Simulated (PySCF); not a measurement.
# PtF6−: ligand-field states, spin distribution

What do calculations give for the ligand-field states, spin distribution of PtF6−?

Computed with PySCF 2.14.0 and routines of our own; the level stands in each step. Atoms count from 0.

## Step 1: The system as given

7 atoms, charge -1, states of the metal's open shell are computed; geometry from: model start, shaken.

## Step 2: Optimising the geometry at PBE0-D3(BJ)/def2-TZVP

The job: settings as JSON, then the geometry in Å.

```
{"job": {"xc": "PBE0", "basis": "def2-TZVP", "d3": "d3bj", "grid": 1, "maxiter": 45, "kind": "geom"}, "charge": -1, "metal": "Pt", "open_shell": "d5"}
Pt     0.000020     0.004480    -0.004110
F     -0.013360    -0.006820     1.855130
F      0.000900     0.020100    -1.877380
F      1.860690     0.007350     0.005350
F     -1.868420    -0.013960    -0.000440
F      0.010430     1.849840    -0.006860
F     -0.028520    -1.889340    -0.027630
```

Command:

```console
OMP_NUM_THREADS=1 python lf_run.py task.json out
```

This one command runs all jobs of the session in turn.

The log of the run:

```text
step   0  E = -718.14422598  max force = 0.027579
step   1  E = -718.14632980  max force = 0.008614
step   2  E = -718.14674072  max force = 0.002471
step   3  E = -718.14675462  max force = 0.002724
step   4  E = -718.14684383  max force = 0.000398
step   5  E = -718.14684400  max force = 0.000110
optimisation converged
```

Run time: 4 min. Hardware: 1 thread of Arm Neoverse V1, shared host; peak memory 0.92 GiB.

Along the way:

```tsv
step	energy from step 0 (eV)	largest force component (eV/Å)
0	0.0000	1.4182
1	-0.0572	0.4429
2	-0.0684	0.1271
3	-0.0688	0.1401
4	-0.0712	0.0205
5	-0.0712	0.0057
```

Distances of close pairs at the start and the end, largest changes first:

```tsv
bond	before (Å)	after (Å)	change (Å)
Pt0–F5	1.845	1.892	+0.046
Pt0–F1	1.859	1.890	+0.031
Pt0–F3	1.861	1.890	+0.029
Pt0–F4	1.869	1.890	+0.021
Pt0–F2	1.873	1.890	+0.017
Pt0–F6	1.894	1.891	-0.003
```

Where it ended (Å):

```xyz
7
charge -1, multiplicity 2
Pt   -0.0053   -0.0039   -0.0079
F    -0.0225   -0.0275    1.8819
F     0.0110    0.0195   -1.8977
F     1.8843    0.0018   -0.0142
F    -1.8948   -0.0105   -0.0020
F     0.0103    1.8877   -0.0060
F    -0.0213   -1.8953   -0.0100
```

```tsv
at the end point	value
point group (found at 0.08 Å tolerance)	Oh
rotational constants (GHz, main isotopes)	1.883, 1.851, 1.849
⟨S²⟩	0.752
```

## Step 3: Ligand-field states: state-averaged CASSCF in dichloromethane

The job: settings as JSON, then the geometry in Å.

```
{"job": {"kind": "lf", "basis": {"metal": "x2c-TZVPall", "ligand": "x2c-SVPall"}, "nevpt": true, "solvent": "dichloromethane"}, "charge": -1, "metal": "Pt", "open_shell": "d5"}
Pt     0.000000     0.000000     0.000000
F      1.890338     0.000000     0.000000
F     -1.890338    -0.000000    -0.000000
F     -0.000000     1.890338    -0.000000
F      0.000000    -1.890338     0.000000
F     -0.000000    -0.000000     1.890338
F      0.000000     0.000000    -1.890338
```

Level: state-averaged CASSCF of the metal d shell, SC-NEVPT2 on the averaged canonical orbitals, state-interaction spin-orbit coupling.

The log of the run:

```text
basis functions 165, electrons 133, active (5e, 5o)
stage 1: DIIS on the effective Fock matrix, level shift 0.30
cycle   1  E = -19006.1077262315  dE = -1.901e+04  max|g| = 1.637e+00
cycle   2  E = -19006.4125145174  dE = -3.048e-01  max|g| = 1.103e+00
cycle   3  E = -19008.8730342703  dE = -2.461e+00  max|g| = 6.052e-01
cycle   4  E = -19009.3146127585  dE = -4.416e-01  max|g| = 2.044e-01
cycle   5  E = -19009.3621987139  dE = -4.759e-02  max|g| = 8.971e-02
cycle   6  E = -19009.3768980988  dE = -1.470e-02  max|g| = 2.512e-02
cycle   7  E = -19009.3784840192  dE = -1.586e-03  max|g| = 1.295e-02
cycle   8  E = -19009.3788481362  dE = -3.641e-04  max|g| = 4.836e-03
cycle   9  E = -19009.3789249496  dE = -7.681e-05  max|g| = 3.619e-03
cycle  10  E = -19009.3789378933  dE = -1.294e-05  max|g| = 1.803e-03
cycle  11  E = -19009.3789441737  dE = -6.280e-06  max|g| = 1.479e-03
cycle  12  E = -19009.3789465289  dE = -2.355e-06  max|g| = 8.665e-04
cycle  13  E = -19009.3789474543  dE = -9.254e-07  max|g| = 7.383e-04
cycle  14  E = -19009.3789479124  dE = -4.581e-07  max|g| = 4.446e-04
cycle  15  E = -19009.3789481257  dE = -2.133e-07  max|g| = 3.548e-04
cycle  16  E = -19009.3789482281  dE = -1.023e-07  max|g| = 2.297e-04
cycle  17  E = -19009.3789482731  dE = -4.505e-08  max|g| = 1.584e-04
cycle  18  E = -19009.3789482966  dE = -2.350e-08  max|g| = 1.287e-04
cycle  19  E = -19009.3789483077  dE = -1.112e-08  max|g| = 9.308e-05
cycle  20  E = -19009.3789483136  dE = -5.850e-09  max|g| = 6.717e-05
cycle  21  E = -19009.3789483166  dE = -3.038e-09  max|g| = 4.850e-05
cycle  22  E = -19009.3789483182  dE = -1.590e-09  max|g| = 3.508e-05
cycle  23  E = -19009.3789483190  dE = -8.258e-10  max|g| = 2.521e-05
cycle  24  E = -19009.3789483195  dE = -4.293e-10  max|g| = 1.803e-05
cycle  25  E = -19009.3789483197  dE = -2.292e-10  max|g| = 1.283e-05
cycle  26  E = -19009.3789483198  dE = -1.310e-10  max|g| = 9.066e-06
converged average energy = -19009.3789483198

 mult deg   label        CASSCF/cm-1   NEVPT2/cm-1
   2   3   2T2g                0.0           0.0
   4   3   4T1g            25528.6       27964.4
   4   3   4T2g            32215.4       31414.4
   2   3   2T1g            33816.9       35182.1
   2   1   2A2g            34360.3       35557.1
   2   3   2T2g            36097.7       37260.9
   2   2   2Eg             38148.8       38295.4
   2   3   2T2g            44074.8       41139.6
   2   3   2T1g            43623.4       41385.4
   2   1   2A1g            49501.1       44742.1
   6   1   6A1g            42645.3       50131.0
   2   2   2Eg             55326.1       50971.5
   4   1   4A1g            59206.1       63669.2
   4   2   4Eg             61093.1       65249.5
   4   2   4Eg             65447.0       66103.2
   4   3   4T2g            63380.8       66346.6
   2   1   2A1g            67950.3       70952.4
   4   1   4A2g            76705.0       72177.7
   2   3   2T2g            71025.6       72481.6
   4   3   4T1g            71688.1       72531.7
   2   2   2Eg             71674.2       73257.8
   2   3   2T2g            74311.3       74746.8
   2   3   2T1g            75108.8       75308.9
   2   1   2A2g            77243.0       75769.0
   2   3   2T1g            78701.7       75896.1
   2   1   2A1g            78591.0       76535.1
   2   2   2Eg             78722.1       76635.0
   2   3   2T1g            81757.1       80569.5
   2   3   2T2g            86813.5       82124.5
   2   2   2Eg             89407.6       82785.0
   2   3   2T1g           101740.6       90017.1
   2   3   2T2g           104482.6       92940.2
   4   3   4T1g           101457.1      104217.7
   4   3   4T2g           108284.9      107882.9
   2   3   2T1g           109993.2      110734.4
   2   1   2A2g           110179.4      111748.8
   2   3   2T2g           113744.2      112335.9
   2   2   2Eg            114744.6      114096.8
   2   3   2T2g           119714.9      116370.0
   2   3   2T1g           122438.5      117738.5
   2   1   2A1g           126034.2      118698.4
   2   2   2Eg            135842.2      125448.6
   2   3   2T2g           153438.9      151816.6

spin-orbit levels / cm-1
      0.00  x2  2T2g 0.92 4T1g 0.05
   7760.00  x4  2T2g 0.94
  29669.63  x4  4T1g 0.61 4T2g 0.20 2Eg 0.06
  32921.81  x2  4T1g 0.82 6A1g 0.05 2T2g 0.04
  33743.48  x4  4T1g 0.76 4T2g 0.17
  34979.83  x2  4T1g 0.68 4T2g 0.27
  37161.86  x2  4T2g 0.66 4T1g 0.26
  37574.02  x2  4T2g 0.63 2A2g 0.21 2T2g 0.06
  37584.24  x4  4T2g 0.42 4T1g 0.24 2T1g 0.16
  37650.25  x4  4T2g 0.67 2T2g 0.13 4T1g 0.12
  39339.74  x4  2T1g 0.56 4T2g 0.26 2Eg 0.11
  41312.66  x2  2T2g 0.48 2A2g 0.37 2T2g 0.08
  42204.90  x2  2T1g 0.70 2T1g 0.19 2A1g 0.06
  44140.73  x4  2T2g 0.52 2T2g 0.25 2T1g 0.11
  45090.59  x2  2T2g 0.35 2A2g 0.32 4T2g 0.28
  46084.84  x4  2Eg 0.50 2T2g 0.21 4T2g 0.09
  46933.80  x4  2Eg 0.23 2T2g 0.23 2T1g 0.21
  49321.65  x2  2T1g 0.69 2T1g 0.21 4T2g 0.03
  49941.14  x4  2T1g 0.55 2T2g 0.24 2T1g 0.06
  50743.57  x2  2T2g 0.87 2T2g 0.04 2A2g 0.04
```

Wall time 31 s (1 thread of Arm Neoverse V1, shared host); peak memory 0.57 GiB.

Warnings kept with the result: strongly covalent, metal-shell active space is small for this complex.

In short:

```tsv
quantity	value
spin-orbit constant ζ	4209 cm⁻¹
```

Powder susceptibility:

```tsv
T (K)	χT (cm³ K/mol)	μ(eff)
2	0.333	1.63
5	0.333	1.63
10	0.334	1.63
20	0.335	1.64
30	0.336	1.64
50	0.339	1.65
75	0.342	1.66
100	0.346	1.66
150	0.353	1.68
200	0.359	1.70
250	0.366	1.71
300	0.373	1.73
```

Orbitals, density, ELF and potential are computed afterwards from the orbital file.

The spin density lies nearest to Pt0 74 %.

## Step 4: Spin distribution: unrestricted DFT, spin states

The job: settings as JSON, then the geometry in Å.

```
{"job": {"kind": "spin", "xc": "BP86"}, "charge": -1, "metal": "Pt", "open_shell": "d5"}
Pt     0.000000     0.000000     0.000000
F      1.890338     0.000000     0.000000
F     -1.890338    -0.000000    -0.000000
F     -0.000000     1.890338    -0.000000
F      0.000000    -1.890338     0.000000
F     -0.000000    -0.000000     1.890338
F      0.000000     0.000000    -1.890338
```

With the program's defaults for keys left out, this is: unrestricted DFT energies of the spin multiplicities at one geometry, beside CASSCF and NEVPT2 of the metal shell.

The log of the run:

```text
multiplicity 6
final grid: 85216 points
cycle   1  E = -19021.6765194797  dE =  3.669e-01  |g| = 1.202e+00  |ddm| = 1.267e+00
cycle   2  E = -19013.3801647864  dE =  8.296e+00  |g| = 3.819e+00  |ddm| = 5.993e+00
cycle   3  E = -19022.1183710302  dE = -8.738e+00  |g| = 4.306e-01  |ddm| = 5.841e+00
cycle   4  E = -19022.1217402175  dE = -3.369e-03  |g| = 4.186e-01  |ddm| = 5.075e-01
cycle   5  E = -19022.1193987161  dE =  2.342e-03  |g| = 4.045e-01  |ddm| = 6.411e-01
cycle   6  E = -19022.1846442359  dE = -6.525e-02  |g| = 2.192e-02  |ddm| = 3.774e-01
cycle   7  E = -19022.1847925827  dE = -1.483e-04  |g| = 5.071e-03  |ddm| = 2.104e-02
cycle   8  E = -19022.1847892686  dE =  3.314e-06  |g| = 4.641e-03  |ddm| = 3.580e-03
cycle   9  E = -19022.1847971095  dE = -7.841e-06  |g| = 6.787e-04  |ddm| = 2.737e-03
cycle  10  E = -19022.1847967688  dE =  3.408e-07  |g| = 1.136e-03  |ddm| = 1.185e-03
cycle  11  E = -19022.1847972813  dE = -5.126e-07  |g| = 3.865e-05  |ddm| = 8.975e-04
converged SCF energy = -19022.1847972813
multiplicity 2
final grid: 85216 points
cycle   1  E = -19022.0571385717  dE =  2.082e-01  |g| = 9.327e-01  |ddm| = 1.401e+00
cycle   2  E = -19020.5878360302  dE =  1.469e+00  |g| = 2.316e+00  |ddm| = 2.106e+00
cycle   3  E = -19022.3138719820  dE = -1.726e+00  |g| = 4.469e-01  |ddm| = 1.310e+00
cycle   4  E = -19022.3239678402  dE = -1.010e-02  |g| = 4.276e-01  |ddm| = 1.187e+00
cycle   5  E = -19022.3762746712  dE = -5.231e-02  |g| = 1.704e-01  |ddm| = 1.148e+00
cycle   6  E = -19022.3809374315  dE = -4.663e-03  |g| = 1.334e-01  |ddm| = 1.124e+00
cycle   7  E = -19022.3792146588  dE =  1.723e-03  |g| = 1.516e-01  |ddm| = 1.124e+00
cycle   8  E = -19022.3820686740  dE = -2.854e-03  |g| = 1.212e-01  |ddm| = 3.126e-02
cycle   9  E = -19022.3816557317  dE =  4.129e-04  |g| = 1.256e-01  |ddm| = 1.124e+00
cycle  10  E = -19022.3829578606  dE = -1.302e-03  |g| = 1.103e-01  |ddm| = 1.124e+00
cycle  11  E = -19022.3823673289  dE =  5.905e-04  |g| = 1.176e-01  |ddm| = 1.124e+00
cycle  12  E = -19022.3829888647  dE = -6.215e-04  |g| = 1.099e-01  |ddm| = 7.797e-03
cycle  13  E = -19022.3834125314  dE = -4.237e-04  |g| = 1.112e-01  |ddm| = 1.124e+00
cycle  14  E = -19022.3865261316  dE = -3.114e-03  |g| = 8.080e-02  |ddm| = 8.091e-01
cycle  15  E = -19022.3831715987  dE =  3.355e-03  |g| = 1.086e-01  |ddm| = 1.027e+00
cycle  16  E = -19022.3827702346  dE =  4.014e-04  |g| = 1.128e-01  |ddm| = 1.114e+00
cycle  17  E = -19022.3830302130  dE = -2.600e-04  |g| = 1.101e-01  |ddm| = 5.251e-02
cycle  18  E = -19022.3828536102  dE =  1.766e-04  |g| = 1.115e-01  |ddm| = 1.120e+00
cycle  19  E = -19022.3829400722  dE = -8.646e-05  |g| = 1.108e-01  |ddm| = 6.923e-02
cycle  20  E = -19022.3828392650  dE =  1.008e-04  |g| = 1.118e-01  |ddm| = 1.124e+00
cycle  21  E = -19022.3827915820  dE =  4.768e-05  |g| = 1.127e-01  |ddm| = 9.456e-02
cycle  22  E = -19022.3829719563  dE = -1.804e-04  |g| = 1.102e-01  |ddm| = 1.122e+00
cycle  23  E = -19022.3840935352  dE = -1.122e-03  |g| = 1.011e-01  |ddm| = 2.718e-01
cycle  24  E = -19022.3862067866  dE = -2.113e-03  |g| = 8.357e-02  |ddm| = 1.088e+00
cycle  25  E = -19022.3846644053  dE =  1.542e-03  |g| = 9.674e-02  |ddm| = 9.976e-01
cycle  26  E = -19022.3803498539  dE =  4.315e-03  |g| = 1.405e-01  |ddm| = 1.086e+00
cycle  27  E = -19022.3825071346  dE = -2.157e-03  |g| = 1.185e-01  |ddm| = 2.035e-01
cycle  28  E = -19022.3829125075  dE = -4.054e-04  |g| = 1.109e-01  |ddm| = 1.708e-01
cycle  29  E = -19022.3879492753  dE = -5.037e-03  |g| = 6.568e-02  |ddm| = 1.111e+00
cycle  30  E = -19022.3855047111  dE =  2.445e-03  |g| = 9.041e-02  |ddm| = 5.117e-01
cycle  31  E = -19022.3850609777  dE =  4.437e-04  |g| = 9.373e-02  |ddm| = 1.117e+00
cycle  32  E = -19022.3867456906  dE = -1.685e-03  |g| = 7.832e-02  |ddm| = 1.056e+00
cycle  33  E = -19022.3867422072  dE =  3.483e-06  |g| = 8.225e-02  |ddm| = 8.352e-01
cycle  34  E = -19022.3826630994  dE =  4.079e-03  |g| = 1.142e-01  |ddm| = 7.066e-01
cycle  35  E = -19022.3856440752  dE = -2.981e-03  |g| = 8.843e-02  |ddm| = 1.101e+00
cycle  36  E = -19022.3833089819  dE =  2.335e-03  |g| = 1.076e-01  |ddm| = 1.102e+00
cycle  37  E = -19022.3861823187  dE = -2.873e-03  |g| = 8.460e-02  |ddm| = 9.215e-01
cycle  38  E = -19022.3854754685  dE =  7.069e-04  |g| = 9.016e-02  |ddm| = 1.084e+00
cycle  39  E = -19022.3841371321  dE =  1.338e-03  |g| = 1.007e-01  |ddm| = 3.161e-01
cycle  40  E = -19022.3840221195  dE =  1.150e-04  |g| = 1.037e-01  |ddm| = 1.103e+00
SCF not converged, last energy = -19022.3840221195
restart with level shift 0.25
final grid: 85216 points
cycle   1  E = -19022.3516826583  dE = -8.635e-02  |g| = 3.309e-01  |ddm| = 7.010e-01
cycle   2  E = -19022.2944338469  dE =  5.725e-02  |g| = 5.850e-01  |ddm| = 5.651e-01
cycle   3  E = -19022.3779574201  dE = -8.352e-02  |g| = 1.460e-01  |ddm| = 2.695e-01
cycle   4  E = -19022.3869936943  dE = -9.036e-03  |g| = 1.226e-02  |ddm| = 9.698e-02
cycle   5  E = -19022.3872620914  dE = -2.684e-04  |g| = 6.406e-03  |ddm| = 2.289e-02
cycle   6  E = -19022.3873156705  dE = -5.358e-05  |g| = 2.983e-03  |ddm| = 1.059e-02
cycle   7  E = -19022.3873280954  dE = -1.242e-05  |g| = 1.884e-03  |ddm| = 4.705e-03
cycle   8  E = -19022.3873325609  dE = -4.465e-06  |g| = 1.246e-03  |ddm| = 2.478e-03
cycle   9  E = -19022.3873339698  dE = -1.409e-06  |g| = 8.023e-04  |ddm| = 1.312e-03
cycle  10  E = -19022.3873344592  dE = -4.894e-07  |g| = 4.575e-04  |ddm| = 6.859e-04
level shift removed, Fock matrix diagonalised once more
converged SCF energy = -19022.3873344592
```

Wall time 62 s (1 thread of Arm Neoverse V1, shared host); peak memory 0.83 GiB.

## Step 5: Spin distribution: unrestricted DFT, spin states

Settings changed since step 4:

```diff
@@ -1,2 +1,2 @@
-{"job": {"kind": "spin", "xc": "BP86"}, "charge": -1, "metal": "Pt", "open_shell": "d5"}
+{"job": {"kind": "spin", "xc": "TPSSh"}, "charge": -1, "metal": "Pt", "open_shell": "d5"}
 Pt     0.000000     0.000000     0.000000
```

With the program's defaults for keys left out, this is: unrestricted DFT energies of the spin multiplicities at one geometry, beside CASSCF and NEVPT2 of the metal shell.

The log of the run:

```text
multiplicity 6
final grid: 85216 points
cycle   1  E = -19016.5208016862  dE =  1.160e-01  |g| = 7.947e-01  |ddm| = 9.356e-01
cycle   2  E = -19014.7126276136  dE =  1.808e+00  |g| = 2.214e+00  |ddm| = 3.953e+00
cycle   3  E = -19016.7388651923  dE = -2.026e+00  |g| = 1.147e-01  |ddm| = 3.793e+00
cycle   4  E = -19016.7338745509  dE =  4.991e-03  |g| = 1.484e-01  |ddm| = 1.891e-01
cycle   5  E = -19016.7402824814  dE = -6.408e-03  |g| = 6.657e-02  |ddm| = 1.633e-01
cycle   6  E = -19016.7418992995  dE = -1.617e-03  |g| = 1.061e-02  |ddm| = 5.934e-02
cycle   7  E = -19016.7419312922  dE = -3.199e-05  |g| = 3.982e-03  |ddm| = 8.598e-03
cycle   8  E = -19016.7419337374  dE = -2.445e-06  |g| = 2.842e-03  |ddm| = 3.715e-03
cycle   9  E = -19016.7419367259  dE = -2.988e-06  |g| = 2.339e-04  |ddm| = 2.337e-03
cycle  10  E = -19016.7419367477  dE = -2.179e-08  |g| = 9.160e-05  |ddm| = 2.569e-04
converged SCF energy = -19016.7419367477
multiplicity 2
final grid: 85216 points
cycle   1  E = -19016.8771993048  dE = -1.903e-02  |g| = 4.503e-01  |ddm| = 7.297e-01
cycle   2  E = -19016.4954995551  dE =  3.817e-01  |g| = 1.176e+00  |ddm| = 1.006e+00
cycle   3  E = -19016.9469283205  dE = -4.514e-01  |g| = 9.212e-02  |ddm| = 6.863e-01
cycle   4  E = -19016.9495099061  dE = -2.582e-03  |g| = 3.241e-02  |ddm| = 7.777e-02
cycle   5  E = -19016.9497914648  dE = -2.816e-04  |g| = 9.937e-03  |ddm| = 2.307e-02
cycle   6  E = -19016.9498190935  dE = -2.763e-05  |g| = 4.338e-03  |ddm| = 6.900e-03
cycle   7  E = -19016.9498253950  dE = -6.302e-06  |g| = 3.671e-04  |ddm| = 2.783e-03
cycle   8  E = -19016.9498254602  dE = -6.524e-08  |g| = 6.277e-05  |ddm| = 4.020e-04
converged SCF energy = -19016.9498254602
```

Run time: 44 s. Hardware: 1 thread of Arm Neoverse V1, shared host; peak memory 0.76 GiB.

## Step 6: Spin distribution: unrestricted DFT, spin states

Settings changed since step 5:

```diff
@@ -1,2 +1,2 @@
-{"job": {"kind": "spin", "xc": "TPSSh"}, "charge": -1, "metal": "Pt", "open_shell": "d5"}
+{"job": {"kind": "spin", "xc": "B3LYP"}, "charge": -1, "metal": "Pt", "open_shell": "d5"}
 Pt     0.000000     0.000000     0.000000
```

Method: unrestricted DFT energies of the spin multiplicities at one geometry, beside CASSCF and NEVPT2 of the metal shell.

The log of the run:

```text
multiplicity 6
final grid: 85216 points
cycle   1  E = -19015.1011876514  dE =  7.177e-03  |g| = 5.599e-01  |ddm| = 8.061e-01
cycle   2  E = -19014.6554779031  dE =  4.457e-01  |g| = 1.288e+00  |ddm| = 1.220e+00
cycle   3  E = -19015.2079344874  dE = -5.525e-01  |g| = 8.873e-02  |ddm| = 8.070e-01
cycle   4  E = -19015.2104620156  dE = -2.528e-03  |g| = 2.981e-02  |ddm| = 8.611e-02
cycle   5  E = -19015.2106717681  dE = -2.098e-04  |g| = 1.118e-02  |ddm| = 1.947e-02
cycle   6  E = -19015.2107159124  dE = -4.414e-05  |g| = 5.185e-04  |ddm| = 8.241e-03
cycle   7  E = -19015.2107160874  dE = -1.750e-07  |g| = 1.554e-04  |ddm| = 7.229e-04
converged SCF energy = -19015.2107160874
multiplicity 2
final grid: 85216 points
cycle   1  E = -19015.3900938488  dE = -6.162e-02  |g| = 3.062e-01  |ddm| = 6.454e-01
cycle   2  E = -19015.2805337773  dE =  1.096e-01  |g| = 6.533e-01  |ddm| = 6.011e-01
cycle   3  E = -19015.4187596802  dE = -1.382e-01  |g| = 8.496e-02  |ddm| = 4.139e-01
cycle   4  E = -19015.4199066682  dE = -1.147e-03  |g| = 2.615e-02  |ddm| = 5.279e-02
cycle   5  E = -19015.4200929094  dE = -1.862e-04  |g| = 7.864e-03  |ddm| = 1.757e-02
cycle   6  E = -19015.4201104786  dE = -1.757e-05  |g| = 3.477e-03  |ddm| = 4.857e-03
cycle   7  E = -19015.4201153109  dE = -4.832e-06  |g| = 3.655e-04  |ddm| = 2.844e-03
cycle   8  E = -19015.4201154493  dE = -1.384e-07  |g| = 9.275e-05  |ddm| = 6.906e-04
converged SCF energy = -19015.4201154493
```

Run time: 27 s. Hardware: 1 thread of Arm Neoverse V1, shared host; peak memory 0.69 GiB.

## Step 7: Spin distribution: unrestricted DFT, spin states

Settings changed since step 6:

```diff
@@ -1,2 +1,2 @@
-{"job": {"kind": "spin", "xc": "B3LYP"}, "charge": -1, "metal": "Pt", "open_shell": "d5"}
+{"job": {"kind": "spin", "xc": "PBE0"}, "charge": -1, "metal": "Pt", "open_shell": "d5"}
 Pt     0.000000     0.000000     0.000000
```

With the program's defaults for keys left out, this is: unrestricted DFT energies of the spin multiplicities at one geometry, beside CASSCF and NEVPT2 of the metal shell.

The log of the run:

```text
multiplicity 6
final grid: 85216 points
cycle   1  E = -19012.7865865146  dE = -7.365e-03  |g| = 4.987e-01  |ddm| = 7.340e-01
cycle   2  E = -19012.4853449157  dE =  3.012e-01  |g| = 1.078e+00  |ddm| = 1.034e+00
cycle   3  E = -19012.8689216123  dE = -3.836e-01  |g| = 6.946e-02  |ddm| = 6.823e-01
cycle   4  E = -19012.8699008171  dE = -9.792e-04  |g| = 2.176e-02  |ddm| = 5.608e-02
cycle   5  E = -19012.8700292704  dE = -1.285e-04  |g| = 8.702e-03  |ddm| = 1.567e-02
cycle   6  E = -19012.8700561306  dE = -2.686e-05  |g| = 6.307e-04  |ddm| = 7.108e-03
cycle   7  E = -19012.8700564158  dE = -2.852e-07  |g| = 1.990e-04  |ddm| = 1.043e-03
converged SCF energy = -19012.8700564158
multiplicity 2
final grid: 85216 points
cycle   1  E = -19013.0507422235  dE = -5.607e-02  |g| = 3.011e-01  |ddm| = 5.958e-01
cycle   2  E = -19012.9666646476  dE =  8.408e-02  |g| = 5.801e-01  |ddm| = 5.409e-01
cycle   3  E = -19013.0756701387  dE = -1.090e-01  |g| = 8.958e-02  |ddm| = 3.815e-01
cycle   4  E = -19013.0766922027  dE = -1.022e-03  |g| = 1.899e-02  |ddm| = 4.248e-02
cycle   5  E = -19013.0767924691  dE = -1.003e-04  |g| = 7.440e-03  |ddm| = 1.294e-02
cycle   6  E = -19013.0768116535  dE = -1.918e-05  |g| = 2.516e-03  |ddm| = 5.266e-03
cycle   7  E = -19013.0768147339  dE = -3.080e-06  |g| = 4.500e-04  |ddm| = 2.388e-03
cycle   8  E = -19013.0768149741  dE = -2.402e-07  |g| = 1.095e-04  |ddm| = 9.323e-04
converged SCF energy = -19013.0768149741
```

Run time: 27 s. Hardware: 1 thread of Arm Neoverse V1, shared host; peak memory 0.69 GiB.

[end of part 1 of 2]
